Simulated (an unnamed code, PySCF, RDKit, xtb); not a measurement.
# Solving ZnSiH4O, step by step, part 2 of 2

Only the formula ZnSiH4O is given. Aim: find the structure of lowest free energy at 298.15 K, then its properties.

xtb, the unnamed code and PySCF; isolated molecules. The steps go on from the part before.

## Step 11: The ranking

Energies in kcal/mol from c455a; G adds the thermal terms to the CCSD(T)/def2-TZVP energy. The columns left of the relaxed level are at the tight-binding geometries.

| label | SMILES | spin | GFN2-xTB | HF/STO-3G | r2SCAN-D4/def2-SVP | PBE0-D3(BJ)/pcseg-1 | HF/def2-TZVP | MP2/def2-TZVP | CCSD(T)/def2-TZVP | G | share at equilibrium | T1 |
| --- | --- | --- | --- | --- | --- | --- | --- | --- | --- | --- | --- | --- |
| c455a | O[SiH2][ZnH] | singlet | 0.0 | 0.0 | 0.0 | 0.0 | 0.0 | 0.0 | 0.0 | 0.0 | 92.6 % | 0.014 |
| c807a | [OH][Zn][SiH3] | singlet | 20.3 | -70.0 | 1.4 | 2.0 | 6.7 | 1.9 | 2.0 | 1.5 | 7.4 % | 0.016 |

Lowest found: c455a, `O[SiH2][ZnH]`, a singlet of point group Cs. Bond lengths: O1–Si2 1.688 Å, Si2–Zn3 2.386 Å, Si2–H4 1.504 Å, Si2–H5 1.504 Å, O1–H6 0.964 Å, Zn3–H7 1.563 Å. Angles: O1–Si2–Zn3 106.6°, O1–Si2–H4 110.1°, O1–Si2–H5 110.1°, Zn3–Si2–H4 113.1°, Zn3–Si2–H5 113.1°, Si2–O1–H6 115.8°, Si2–Zn3–H7 179.5°, H4–Si2–H5 103.9°.

```xyz
7

O    -0.1190   -0.8855    1.8117
Si   -0.4779   -0.5327    0.2006
Zn    0.5277    1.5780   -0.2741
H     0.0172   -1.6358   -0.6941
H    -1.9670   -0.5368   -0.0113
H    -0.4670   -1.7206    2.1459
H     1.1817    2.9603   -0.5979
```

## Step 12: Density, orbitals and dipole (PBE0/def2-TZVPD)

The input, input.yaml:

```yaml
crystal:
  periodic: [false, false, false]
  atoms:
    - {symbol: O, position_ang: [-0.119049, -0.885501, 1.811681]}
    - {symbol: Si, position_ang: [-0.477928, -0.532701, 0.200627]}
    - {symbol: Zn, position_ang: [0.527668, 1.578044, -0.274135]}
    - {symbol: H, position_ang: [0.017234, -1.635756, -0.694056]}
    - {symbol: H, position_ang: [-1.967039, -0.536785, -0.011310]}
    - {symbol: H, position_ang: [-0.467024, -1.720630, 2.145866]}
    - {symbol: H, position_ang: [1.181717, 2.960329, -0.597921]}
basis:
  gaussian:
    orbitals: def2-TZVPD
magnetization:
  spin_polarized: false
hamiltonian:
  xc: pbe0
output: {forces: true, orbitals: {seedname: orbitals}}
total_charge: 0
```

The run is started by

```console
$ dft run input.yaml --threads 1 --pin off --max-ram 2610MiB --events-out events.jsonl --progress --plain --runs-dir runs
```

Standard output, cut to the lines that bear on the results:

```text
Warning: RAYON_NUM_THREADS=1 ignored (pool sized by the plan → 1); use --threads N
Functional definition: PBE0
  name "PBE0"
[...]
1221 factors; their error is unknown
[...]
mean field -58399.09393320 eV, -2146.1271177175 hartree, gradient 5.6e-5 eV, S^2 0.000000; 0 other end points of the search recorded, 0 dependent functions left out
[...]
reference -58399.09397337 eV, -2146.1271191937 hartree; 28, 28 occupied and 142, 142 virtual orbitals, 1221 factors
Total energy: -58399.09397337 eV, -2146.1271191937 hartree
Atom 0 at    -0.119049    -0.885501     1.811681 Å, force    -0.233702    -0.141946    -0.450342 eV/Å
Atom 1 at    -0.477928    -0.532701     0.200627 Å, force     0.040045    -0.170668     0.391495 eV/Å
Atom 2 at     0.527668     1.578044    -0.274135 Å, force     0.039855     0.089463    -0.028143 eV/Å
Atom 3 at     0.017234    -1.635756    -0.694056 Å, force    -0.013526     0.068601     0.094173 eV/Å
Atom 4 at    -1.967039    -0.536785    -0.011310 Å, force     0.104289     0.003381     0.053594 eV/Å
Atom 5 at    -0.467024    -1.720630     2.145866 Å, force     0.097664     0.227288    -0.082585 eV/Å
Atom 6 at     1.181717     2.960329    -0.597921 Å, force    -0.034625    -0.076119     0.021809 eV/Å
Dipole moment:    -0.111907    -0.180853    -0.033833 e Å
```

Wall time 17 s (1 thread of Intel Xeon at 2.50GHz (Skylake/Cascade Lake), shared host).

## Step 13: Frequencies after a tight-binding relaxation (GFN2-xTB)

The input, start.xyz:

```xyz
7
c455a
O     -0.119049    -0.885501     1.811681
Si    -0.477928    -0.532701     0.200627
Zn     0.527668     1.578044    -0.274135
H      0.017234    -1.635756    -0.694056
H     -1.967039    -0.536785    -0.011310
H     -0.467024    -1.720630     2.145866
H      1.181717     2.960329    -0.597921
```

The run is started by

```console
$ xtb start.xyz --gfn 2 --ohess tight
```

Standard output, cut to the lines that bear on the results:

```text
* xtb version 6.7.1
[...]
          :  # basis functions                  22          :
[...]
          :  # electrons                        16          :
[...]
          :  Hamiltonian                  GFN2-xTB          :
[...]
          :  net charge                          0          :
          :  unpaired electrons                  0          :
[...]
   *** convergence criteria satisfied after 13 iterations ***
[...]
   *** GEOMETRY OPTIMIZATION CONVERGED AFTER 22 ITERATIONS ***
[...]
   *** convergence criteria satisfied after 3 iterations ***
[...]
         ::                     SUMMARY                     ::
         :::::::::::::::::::::::::::::::::::::::::::::::::::::
         :: total energy              -8.416475464285 Eh    ::
         :: gradient norm              0.000196152885 Eh/a0 ::
         :: HOMO-LUMO gap              4.243653722103 eV    ::
         ::.................................................::
         :: SCC energy                -8.465314455434 Eh    ::
         :: -> isotropic ES            0.065218269392 Eh    ::
         :: -> anisotropic ES         -0.000548936377 Eh    ::
         :: -> anisotropic XC          0.000857694407 Eh    ::
         :: -> dispersion             -0.003484466935 Eh    ::
         :: repulsion energy           0.048838991149 Eh    ::
         :: add. restraining           0.000000000000 Eh    ::
         :: total charge               0.000000000000 e     ::
         :::::::::::::::::::::::::::::::::::::::::::::::::::::
[...]
         8        2.0000           -0.3501871              -9.5291 (HOMO)
         9                         -0.1942356              -5.2854 (LUMO)
[...]
     #   Z          covCN         q      C6AA      α(0)
     1   8 O        1.708    -0.540    23.746     6.579
     2  14 Si       3.515     0.444   101.434    19.457
     3  30 Zn       1.922     0.183   123.125    21.676
     4   1 H        0.914    -0.113     6.042     3.845
     5   1 H        0.914    -0.113     6.042     3.845
     6   1 H        0.807     0.271     0.814     1.417
     7   1 H        0.870    -0.133     6.906     4.115
[...]
          | TOTAL ENERGY               -8.416475464284 Eh   |
          | TOTAL ENTHALPY             -8.375616569836 Eh   |
          | TOTAL FREE ENERGY          -8.412061465478 Eh   |
          | GRADIENT NORM               0.000196135012 Eh/α |
[...]
```

## Step 14: Electronic excitations (TD-B3LYP/def2-SVPD)

An in-house driver calls PySCF's response routines at TD-B3LYP/def2-SVPD; it has no typed input.

Standard output:

```text
coarse grid: 28920 points
cycle   1  E = -2146.0865051759  dE = -2.685e-01  |g| = 8.583e-01  |ddm| = 2.866e+00
cycle   2  E = -2145.7585519098  dE =  3.280e-01  |g| = 1.568e+00  |ddm| = 2.019e+00
cycle   3  E = -2146.2111430660  dE = -4.526e-01  |g| = 1.425e-01  |ddm| = 1.253e+00
cycle   4  E = -2146.2143133649  dE = -3.170e-03  |g| = 8.452e-02  |ddm| = 2.396e-01
cycle   5  E = -2146.2151988401  dE = -8.855e-04  |g| = 7.512e-03  |ddm| = 6.541e-02
cycle   6  E = -2146.2152186159  dE = -1.978e-05  |g| = 1.535e-03  |ddm| = 1.758e-02
cycle   7  E = -2146.2152191925  dE = -5.766e-07  |g| = 3.735e-04  |ddm| = 2.990e-03
final grid: 57664 points
cycle   8  E = -2146.2152287225  dE = -5.015e-08  |g| = 4.101e-04  |ddm| = 1.802e-03
cycle   9  E = -2146.2152286928  dE =  2.977e-08  |g| = 5.743e-04  |ddm| = 1.213e-03
cycle  10  E = -2146.2152287648  dE = -7.200e-08  |g| = 1.026e-04  |ddm| = 6.067e-04
cycle  11  E = -2146.2152287671  dE = -2.351e-09  |g| = 3.833e-06  |ddm| = 1.223e-04
cycle  12  E = -2146.2152287671  dE = -1.819e-12  |g| = 1.206e-06  |ddm| = 9.340e-06
converged SCF energy = -2146.2152287671

Static polarisability (au): isotropic 62.732, principal 52.417 53.332 82.448

Singlet excitations
state   eV       nm        f      main configurations
  1   4.5359    273.3   0.00314   H->L 0.99
  2   4.8309    256.6   0.00421   H->L+1 0.99
  3   5.7466    215.8   0.00064   H-1->L 0.99
  4   6.2196    199.3   0.00469   H-1->L+1 0.86, H->L+2 0.12
  5   6.3198    196.2   0.10313   H->L+2 0.53, H->L+3 0.32, H-1->L+1 0.11
  6   6.7879    182.7   0.30108   H->L+3 0.45, H->L+2 0.26, H-2->L 0.15
  7   6.8593    180.8   0.08187   H-2->L 0.78, H->L+3 0.14
  8   7.2017    172.2   0.05845   H-2->L+1 0.78, H-1->L+2 0.15

Triplet excitations (Tamm-Dancoff, eV): 4.0251 4.2815 5.4035
```

The roots found:

| excited state | energy (eV) | strength |
| --- | --- | --- |
| 1 | 4.536 | 0.0031 |
| 2 | 4.831 | 0.0042 |
| 3 | 5.747 | 0.0006 |
| 4 | 6.220 | 0.0047 |
| 5 | 6.320 | 0.1031 |
| 6 | 6.788 | 0.3011 |
| 7 | 6.859 | 0.0819 |
| 8 | 7.202 | 0.0585 |

## Step 15: NMR shieldings (GIAO PBE0/pcSseg-1)

An in-house driver calls PySCF's response routines at GIAO PBE0/pcSseg-1; it has no typed input.

Standard output:

```text
coarse grid: 28920 points
cycle   1  E = -2145.7181756456  dE = -3.107e-01  |g| = 1.158e+00  |ddm| = 2.450e+00
cycle   2  E = -2145.4269012964  dE =  2.913e-01  |g| = 2.029e+00  |ddm| = 1.682e+00
cycle   3  E = -2145.8640560396  dE = -4.372e-01  |g| = 5.031e-02  |ddm| = 1.148e+00
cycle   4  E = -2145.8645240514  dE = -4.680e-04  |g| = 1.603e-02  |ddm| = 7.372e-02
cycle   5  E = -2145.8645647397  dE = -4.069e-05  |g| = 8.127e-03  |ddm| = 1.997e-02
cycle   6  E = -2145.8645724541  dE = -7.714e-06  |g| = 1.975e-03  |ddm| = 5.189e-03
final grid: 57664 points
cycle   7  E = -2145.8645920992  dE =  7.488e-07  |g| = 3.192e-03  |ddm| = 3.063e-03
cycle   8  E = -2145.8645897753  dE =  2.324e-06  |g| = 5.404e-03  |ddm| = 4.391e-03
cycle   9  E = -2145.8645934678  dE = -3.692e-06  |g| = 3.794e-04  |ddm| = 2.678e-03
cycle  10  E = -2145.8645934808  dE = -1.298e-08  |g| = 3.636e-05  |ddm| = 1.665e-04
cycle  11  E = -2145.8645934810  dE = -2.037e-10  |g| = 2.491e-06  |ddm| = 2.879e-05
converged SCF energy = -2145.8645934810

GIAO shielding tensors (ppm)
atom      isotropic    diamagn.    paramagn.     s11        s22        s33       span
  0 O      349.014     387.249     -38.236    282.729    374.474    389.837    107.108
  1 Si     379.890     878.322    -498.432    293.487    350.319    495.866    202.379
  2 Zn    1639.144    2518.059    -878.915   1155.219   1257.685   2504.530   1349.310
  3 H       26.067      29.039      -2.972     22.737     25.050     30.414      7.677
  4 H       26.067      28.759      -2.692     22.738     25.050     30.414      7.676
  5 H       31.488      29.959       1.528     22.586     26.579     45.298     22.712
  6 H       26.171      26.935      -0.764     18.925     19.373     40.213     21.288
```

Isotropic shieldings, averaged over atoms that the bond graph makes equivalent (absolute, not shifts):

| atoms | shielding (ppm) |
| --- | --- |
| O1 | 349.0 |
| Si2 | 379.9 |
| Zn3 | 1639.1 |
| H4, H5 | 26.07 |
| H6 | 31.49 |
| H7 | 26.17 |

## Step 16: The cation at the same geometry (PBE0/def2-TZVPD)

The input, input.yaml:

```yaml
crystal:
  periodic: [false, false, false]
  atoms:
    - symbol: O
      position_ang: [-0.119049, -0.885501, 1.811681]
    - symbol: Si
      position_ang: [-0.477928, -0.532701, 0.200627]
    - symbol: Zn
      position_ang: [0.527668, 1.578044, -0.274135]
    - symbol: H
      position_ang: [0.017234, -1.635756, -0.694056]
    - symbol: H
      position_ang: [-1.967039, -0.536785, -0.011310]
    - symbol: H
      position_ang: [-0.467024, -1.720630, 2.145866]
    - symbol: H
      position_ang: [1.181717, 2.960329, -0.597921]
basis:
  gaussian: {orbitals: def2-TZVPD}
total_charge: 1
magnetization: {spin_polarized: true, initial_magnetization: 1}
hamiltonian: {xc: pbe0}
```

The run is started by

```console
$ dft run input.yaml --threads 1 --pin off --max-ram 2610MiB --events-out events.jsonl --progress --plain --runs-dir runs
```

Standard output:

```text
Warning: RAYON_NUM_THREADS=1 ignored (pool sized by the plan → 1); use --threads N
[... 2 set-up lines as earlier in the session ...]
  parameter a = 0.25
  parameter kappa = 0.804
  parameter beta = 0.06672455060314922
  exchange = (1 - a)*pbe_x(kappa = kappa, mu = beta*pi^2/3) + a*exact_x
  correlation = pbe_c(beta = beta)
1221 factors; their error is unknown
mean field evaluation 1: about -58372.3143 eV, gradient 7.0e1 eV
mean field evaluation 2: about -58142.4920 eV, gradient 1.7e2 eV
mean field evaluation 4: about -58382.7226 eV, gradient 3.2e1 eV
mean field evaluation 8: about -58389.7016 eV, gradient 5.7e-1 eV
mean field evaluation 16: about -58389.8143 eV, gradient 6.8e-3 eV
mean field -58389.81425993 eV, -2145.7860960148 hartree, gradient 5.7e-5 eV, S^2 0.764162; 2 other end points of the search recorded, 0 dependent functions left out
reference -58389.81429864 eV, -2145.7860974373 hartree; 28, 27 occupied and 142, 143 virtual orbitals, 1221 factors
Total energy: -58389.81429864 eV, -2145.7860974373 hartree
```

Run time: 30 s. Hardware: 1 thread of Intel Xeon at 2.50GHz (Skylake/Cascade Lake), shared host; peak memory 0.48 GiB.

Difference from the parent: 9.28 eV.

## Step 17: The anion at the same geometry (PBE0/def2-TZVPD)

input.yaml: that of step 16 with these lines changed.

```diff
@@ -18,5 +18,11 @@
 basis:
-  gaussian: {orbitals: def2-TZVPD}
-total_charge: 1
-magnetization: {spin_polarized: true, initial_magnetization: 1}
-hamiltonian: {xc: pbe0}
+  gaussian:
+    orbitals: def2-TZVPD
+total_charge: -1
+magnetization:
+  spin_polarized: true
+  initial_magnetization: 1
+hamiltonian:
+  xc: {name: PBE0}
+scf:
+  lower_state_search: "off"
```

The run is started by

```console
$ dft run input.yaml --threads 1 --pin off --max-ram 2610MiB --events-out events.jsonl --progress --plain --runs-dir runs
```

Standard output, cut to the lines that bear on the results:

```text
Warning: RAYON_NUM_THREADS=1 ignored (pool sized by the plan → 1); use --threads N
[... 2 set-up lines as earlier in the session ...]
[...]
1221 factors; their error is unknown
[...]
mean field -58399.10944601 eV, -2146.1276878027 hartree, gradient 9.1e-6 eV, S^2 0.752092; 0 other end points of the search recorded, 0 dependent functions left out
reference -58399.10949289 eV, -2146.1276895255 hartree; 29, 28 occupied and 141, 142 virtual orbitals, 1221 factors
Total energy: -58399.10949289 eV, -2146.1276895255 hartree
Checks for a lower state left out: stability, starts, cluster_reference, orbital_swaps, neighbouring_geometries, increment
```

Run time: 20 s. Hardware: 1 thread of Intel Xeon at 2.50GHz (Skylake/Cascade Lake), shared host.

Parent less the species with the added electron: 0.02 eV.

## Step 18: The triplet at the same geometry (PBE0/def2-TZVPD)

input.yaml: that of step 17 with these lines changed.

```diff
@@ -18,11 +18,5 @@
 basis:
-  gaussian:
-    orbitals: def2-TZVPD
-total_charge: -1
-magnetization:
-  spin_polarized: true
-  initial_magnetization: 1
-hamiltonian:
-  xc: {name: PBE0}
-scf:
-  lower_state_search: "off"
+  gaussian: {orbitals: def2-TZVPD}
+total_charge: 0
+magnetization: {spin_polarized: true, initial_magnetization: 2}
+hamiltonian: {xc: pbe0}
```

The run is started by

```console
$ dft run input.yaml --threads 1 --pin off --max-ram 2610MiB --events-out events.jsonl --progress --plain --runs-dir runs
```

Standard output, cut to the lines that bear on the results:

```text
Warning: RAYON_NUM_THREADS=1 ignored (pool sized by the plan → 1); use --threads N
[... 7 set-up lines as earlier in the session ...]
1221 factors; their error is unknown
mean field evaluation 1: about -58387.2567 eV, gradient 4.7e1 eV
mean field evaluation 2: about -58271.3149 eV, gradient 1.3e2 eV
mean field evaluation 4: about -58394.5590 eV, gradient 1.5e1 eV
mean field evaluation 8: about -58394.9821 eV, gradient 1.6e-1 eV
mean field evaluation 16: about -58395.0901 eV, gradient 5.4e-4 eV
mean field evaluation 32: about -58394.9161 eV, gradient 1.9e0 eV
mean field -58395.09008455 eV, -2145.9799789934 hartree, gradient 9.9e-6 eV, S^2 2.006358; 2 other end points of the search recorded, 0 dependent functions left out
reference -58395.09014106 eV, -2145.9799810702 hartree; 29, 27 occupied and 141, 143 virtual orbitals, 1221 factors
Total energy: -58395.09014106 eV, -2145.9799810702 hartree
```

It took 41 s on 1 thread of Intel Xeon at 2.50GHz (Skylake/Cascade Lake), shared host; peak memory 0.52 GiB.

It lies 4.00 eV above the singlet.

## Step 19: Stability of the closed-shell solution (PBE0/def2-SVP)

The input, input.py:

```python
from pyscf import gto, dft

mol = gto.Mole()
mol.atom = '''
O     -0.119049    -0.885501     1.811681
Si    -0.477928    -0.532701     0.200627
Zn     0.527668     1.578044    -0.274135
H      0.017234    -1.635756    -0.694056
H     -1.967039    -0.536785    -0.011310
H     -0.467024    -1.720630     2.145866
H      1.181717     2.960329    -0.597921
'''
mol.charge = 0
mol.max_memory = 1860
mol.basis = 'def2-svp'
mol.verbose = 3
mol.build()

mf = dft.RKS(mol)
mf.xc = 'pbe0'
mf = mf.density_fit(auxbasis='def2-universal-jkfit')
mf.grids.level = 3
mf.max_cycle = 100
mf.kernel()
if not mf.converged:
    mf = mf.newton().run(mf.mo_coeff, mf.mo_occ)

energy = mf.e_tot
print('E = %.10f Eh' % energy)
mo_i, mo_e, stable_i, stable_e = mf.stability(internal=True, external=True, return_status=True)
print('stable: internal', stable_i, 'external', stable_e)
```

The run is started by

```console
$ OMP_NUM_THREADS=1 python input.py
```

Standard output:

```text
converged SCF energy = -2145.66394869014
E = -2145.6639486901 Eh
<class 'pyscf.df.df_jk.DFRKS'> wavefunction is stable in the internal stability analysis
<class 'pyscf.df.df_jk.DFRKS'> wavefunction is stable in the real -> complex stability analysis
<class 'pyscf.df.df_jk.DFRKS'> wavefunction is stable in the RHF/RKS -> UHF/UKS stability analysis
stable: internal True external True
```

## Step 20: What came out

What follows sums up all 2 parts.

| quantity | value |
| --- | --- |
| lowest structure found | O[SiH2][ZnH], singlet, Cs |
| next finalist | [OH][Zn][SiH3], singlet, 1.5 kcal/mol higher in G |
| share at equilibrium, among the finalists | 92.6 % |
| funnel | 15 starts, 14 minima at GFN2-xTB, 8 screening runs, 3 relaxed, 2 ranked |
| harmonic wavenumbers, lowest and highest (PBE0-D3(BJ)/pcseg-1) | 140 and 3879 cm⁻¹ |
| rotational constants, same geometry | 0.5828, 0.07884, 0.0711 cm⁻¹ |
| dipole moment (PBE0/def2-TZVPD) | 1.03 D |
| HOMO energy (PBE0/def2-TZVPD) | -7.20 eV |
| LUMO energy (PBE0/def2-TZVPD) | -1.35 eV |
| HOMO–LUMO gap (PBE0/def2-TZVPD) | 5.85 eV |
| lowest excitation (TD-B3LYP/def2-SVPD) | 4.54 eV (f = 0.003) |
| strongest of the states computed, same level | 6.79 eV (f = 0.301) |
| lowest triplet excitation, same level, Tamm-Dancoff | 4.03 eV |
| vertical ionisation energy | 9.28 eV |
| vertical electron affinity | 0.02 eV |
| vertical triplet less singlet | +4.00 eV |

In words: `O[SiH2][ZnH]` comes out lowest. Its margin of 1.5 kcal/mol is inside the likely error of CCSD(T)/def2-TZVP with harmonic terms (about 2 kcal/mol), so the order of the first two is not settled. GFN2-xTB, r2SCAN-D4/def2-SVP, PBE0-D3(BJ)/pcseg-1, HF/def2-TZVP and MP2/def2-TZVP already put its bonding pattern lowest among the structures in one piece; HF/STO-3G favours the singlet [OH][Zn][SiH3]. The search is not exhaustive (a finite list of starts, one conformer a finalist), so a lower isomer can't be ruled out. Patterns outside the rules of the enumeration were met only by chance. The lowest isomer need not be the one that is made and kept in a bottle, which depends on barriers.
